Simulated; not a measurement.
# TiBe2: what a guessed cell relaxes into, part 3 of 3

Where does this trial cell of TiBe2 go when cell and atoms are let free?

DFT PBE, scalar-relativistic, plane waves, PAW.

## 4. Spin check on a coarse mesh

Contents of input.yaml:

```yaml
crystal:
  lattice:
    - [4.4735755668, 0.0, 0.0]
    - [0.0, 4.4735755668, 0.0]
    - [0.0, 0.0, 4.5504536015]
  atoms:
    - { symbol: Ti, position: [0.0, 0.0, 0.0], spin: 1.0 }
    - { symbol: Ti, position: [0.5, 0.5, 0.5], spin: 1.0 }
    - { symbol: Be, position: [0.3499565122, 0.3499565122, 0.0] }
    - { symbol: Be, position: [0.1500434878, 0.8499565122, 0.5] }
    - { symbol: Be, position: [0.6500434878, 0.6500434878, 0.0] }
    - { symbol: Be, position: [0.8499565122, 0.1500434878, 0.5] }
basis:
  ecutwfc: 420
kpoints:
  mp_grid: { grid: [4, 4, 4] }
hamiltonian:
  xc: pbe
scf:
  occupations: { method: gaussian, width: 0.1 }
  lower_state_search: "off"
output:
  forces: true
  stress: true
  eigenvalues: true
  populations: true
magnetization:
  spin_polarized: true
```

Launch:

```console
$ dft run input.yaml --threads 1 --pin off --max-ram 2560MiB --backend cpu --events-out ev --progress --plain --runs-dir out
```

The program printed, cut to the lines that bear on the results:

```text
[...]
SCF converged after 16 iterations
Magnetization: -0.0000 μB (16.0000 up, 16.0000 down)
Absolute magnetization: 0.0000 μB (∫|ρ↑−ρ↓|, with the PAW one-centre terms)
Spin contamination: 0.0000 ħ² per cell (⟨S²⟩ above its minimum at these occupations)
[...]
        0.000000       0.000000      -0.037829
  P = ⅓ Tr σ = 0.0204 GPa (0.204 kbar)
--- Band table (eV; the first three rows and the last of 36) ---
[... band rows left out ...]
[...]
--- Löwdin populations: 6 sites ---
  site symbol       q [e]    m [muB]
     0     Ti     12.5707    -0.0000
     1     Ti     12.5707    -0.0000
     2     Be      1.1207     0.0000
     3     Be      1.1207     0.0000
     4     Be      1.1207     0.0000
     5     Be      1.1207     0.0000
  spilling = 0.074249 (of n_electrons = 32.000000)
```

It took 17 s on 1 thread of Arm Neoverse N1, shared host; peak memory 0.37 GiB.

Site by site:

```
atom  Löwdin electrons
 Ti1             12.57
 Ti2             12.57
 Be3              1.12
 Be4              1.12
 Be5              1.12
 Be6              1.12
```

The Löwdin counts miss 2.38 of the 32 electrons, which the atomic orbitals do not span, so they are no charges.

The same cell is solved with trial moments on Ti. The largest site moment that stays is 0.00 μB and the cell's total 0.00 μB. The workflow keeps spin only above 0.25 μB on a site, so the next run goes without spin.

## 5. Full relaxation

The end of the coarse run is made exact in the group found at a tolerance of 0.06 Å and reduced to its primitive cell.

Contents of input.yaml:

```yaml
crystal:
  lattice:
    - [4.4735755668, 0.0, 0.0]
    - [0.0, 4.4735755668, 0.0]
    - [0.0, 0.0, 4.5504536015]
  atoms:
    - { symbol: Ti, position: [0.0, 0.0, 0.0] }
    - { symbol: Ti, position: [0.5, 0.5, 0.5] }
    - { symbol: Be, position: [0.3499565122, 0.3499565122, 0.0] }
    - { symbol: Be, position: [0.1500434878, 0.8499565122, 0.5] }
    - { symbol: Be, position: [0.6500434878, 0.6500434878, 0.0] }
    - { symbol: Be, position: [0.8499565122, 0.1500434878, 0.5] }
basis:
  ecutwfc: 420
kpoints:
  mp_grid: { grid: [8, 8, 8] }
hamiltonian:
  xc: pbe
scf:
  occupations: { method: gaussian, width: 0.1 }
output:
  forces: true
  stress: true
  eigenvalues: true
relax:
  adjacent_minimum: "off"
  f_tol: 0.01
  max_steps: 80
  cell: { stress_tol: 0.05 }
```

Launch:

```console
$ dft run input.yaml --threads 1 --pin off --max-ram 2560MiB --backend cpu --events-out ev --progress --plain --runs-dir out
```

The program printed, cut to the lines that bear on the results:

```text
Warning: RAYON_NUM_THREADS=1 ignored (pool sized by the plan → 1); use --threads N
[...]
Pseudopotentials: kind: paw
Pseudopotential: Ti, paw, valence charge 12, recommended cutoff 420 eV (normal), Ti.paw
Pseudopotential: Be, paw, valence charge 2, recommended cutoff 420 eV (normal), Be.paw
Functional definition: PBE
[...]
Crystal: 6 atoms, lattice volume = 91.068 Å³
[...]
    - [-1.1968889718747609e-35, 4.472441642666981, 0.0]
    - [0.0, 0.0, 4.554473906994942]
  atoms:
    - { symbol: Ti, position: [-8.07856531683335e-21, -2.019641329208246e-21, 0.0] }
    - { symbol: Ti, position: [0.5, 0.5, 0.5] }
    - { symbol: Be, position: [0.3498684683702349, 0.3498684683702349, 0.0] }
    - { symbol: Be, position: [0.15013153162976522, 0.849868468370235, 0.5] }
    - { symbol: Be, position: [0.6501315316297651, 0.6501315316297651, 0.0] }
    - { symbol: Be, position: [0.849868468370235, 0.15013153162976522, 0.5] }
```

It took 51 s on 1 thread of Arm Neoverse N1, shared host; peak memory 0.42 GiB.

Relaxation path:

| step | E - E(step 1) (eV/cell) | largest force component (eV/Å) | pressure (GPa) | volume (Å³) |
| --- | --- | --- | --- | --- |
| 1 | 0.0000 | 0.0145 | 0.03 | 91.07 |
| 2 | -0.0001 | 0.0034 | -0.02 | 91.10 |
| 3 | -0.0001 | 0.0034 | -0.02 | 91.10 |

Step 1 is the start. Step 3 repeats the geometry before it on a plane-wave basis chosen anew for that cell, so its energy need not be comparable with the rows above.

|  | before | after | change |
| --- | --- | --- | --- |
| a (Å) | 4.474 | 4.472 | 0.0 % |
| b (Å) | 4.474 | 4.472 | 0.0 % |
| c (Å) | 4.550 | 4.554 | +0.1 % |
| volume (Å³/atom) | 15.18 | 15.18 | 0.0 % |
| shortest distance (Å) | 1.899 | 1.899 | 0.0 % |
| space group (0.01 Å) | P4_2/mnm | P4_2/mnm | same |

The run keeps the 16 symmetry operations of the start, so it could not have lowered the symmetry.

## 6. Changing settings: symmetry.detect false, mp_grid.grid [5, 5, 5], hubbard.sites [{species: Ti, l: d, u_eff: 2.0}], hubbard.double_counting fll

Contents of input.yaml:

```yaml
crystal:
  lattice:
    - [4.4724416427, 0.0, 0.0]
    - [0.0, 4.4724416427, 0.0]
    - [0.0, 0.0, 4.554473907]
  atoms:
    - { symbol: Ti, position: [0.0, 0.0, 0.0] }
    - { symbol: Ti, position: [0.5, 0.5, 0.5] }
    - { symbol: Be, position: [0.3498684684, 0.3498684684, 0.0] }
    - { symbol: Be, position: [0.1501315316, 0.8498684684, 0.5] }
    - { symbol: Be, position: [0.6501315316, 0.6501315316, 0.0] }
    - { symbol: Be, position: [0.8498684684, 0.1501315316, 0.5] }
  symmetry: { detect: false }
basis:
  ecutwfc: 420
kpoints:
  mp_grid: { grid: [5, 5, 5] }
hamiltonian:
  xc: pbe
  hubbard: { sites: [{ species: Ti, l: d, u_eff: 2.0 }], double_counting: fll }
scf:
  occupations: { method: gaussian, width: 0.1 }
output:
  forces: true
  eigenvalues: true
  stress: true
```

Launch:

```console
$ dft run input.yaml --threads 1 --pin off --max-ram 2560MiB --backend cpu --events-out ev --progress --plain --runs-dir out
```

The program printed, cut to the lines that bear on the results:

```text
Warning: RAYON_NUM_THREADS=1 ignored (pool sized by the plan → 1); use --threads N
Ti: projections on atomic orbitals take those of the free atom [Ne] 3s2 3p6 3d2 4s2, of charge +0.00 (hamiltonian.pseudopotentials.projection_atoms); the dataset's partial waves leave at most 4.1e-7 of an orbital's norm unspanned inside its sphere
[...]
  atom   4  Be    -0.06080213     0.06080232    -0.00000005
  atom   5  Be    -0.06099636    -0.06099657    -0.00000026
  atom   6  Be     0.06080221    -0.06080214    -0.00000005
[...]
--- Stress (GPa, compression-positive) ---
        1.160747      -0.000071       0.000000
       -0.000071       1.160747       0.000000
        0.000000       0.000000       2.655590
  P = ⅓ Tr σ = 1.6590 GPa (16.590 kbar)
--- Band table (eV; the first three rows and the last of 63) ---
[... band rows left out ...]
[...]
Occupation matrices written to <dir>
```

Run time: 33 s. Hardware: 1 thread of Arm Neoverse N1, shared host; peak memory 0.41 GiB.

| run | ending | energy change | pressure (GPa) | gap (eV) | force (eV/Å) | cycles | time |
| --- | --- | --- | --- | --- | --- | --- | --- |
| step 5 | converged | 0 | 0.0 | 0.00 | 0.00 | - | 51 s |
| variant | converged | +638.3 meV/atom (Hubbard term changed: no physical gain or loss) | 1.7 | 0.00 | 0.09 | 10 | 33 s |

Changing the use of symmetry, k-point mesh, Hubbard U and double counting of the Hubbard term moves the energy by +638.3 meV/atom, and the pressure goes from 0.0 to 1.7 GPa and the largest force goes from 0.00 to 0.09 eV/Å. The U term adds an energy of its own, so the shift says nothing about which run is better.

## 7. Summary of results

What follows sums up all 3 parts. Changes of volume or cell count from the first structure of part 1.

```
                              quantity                                                                      value
symmetry at the end (tolerance 0.05 Å)                                             space group P4_2/mnm (No. 136)
                     conventional cell  a = 4.472 Å, b = 4.472 Å, c = 4.554 Å, α = 90.00°, β = 90.00°, γ = 90.00°
                                volume                                                              15.18 Å³/atom
              energy over the elements                                                              +1.13 eV/atom
                       gap on the mesh                                                               none (metal)
```

In words: The space group P4_2/mnm (No. 136) is kept, and the volume per atom grows by 60.9 % from the first guess. With a positive formation energy it can't be a ground state. No finished test with a distortion of lower symmetry is shown, so the end may be a saddle point. Other magnetic orders were not searched.
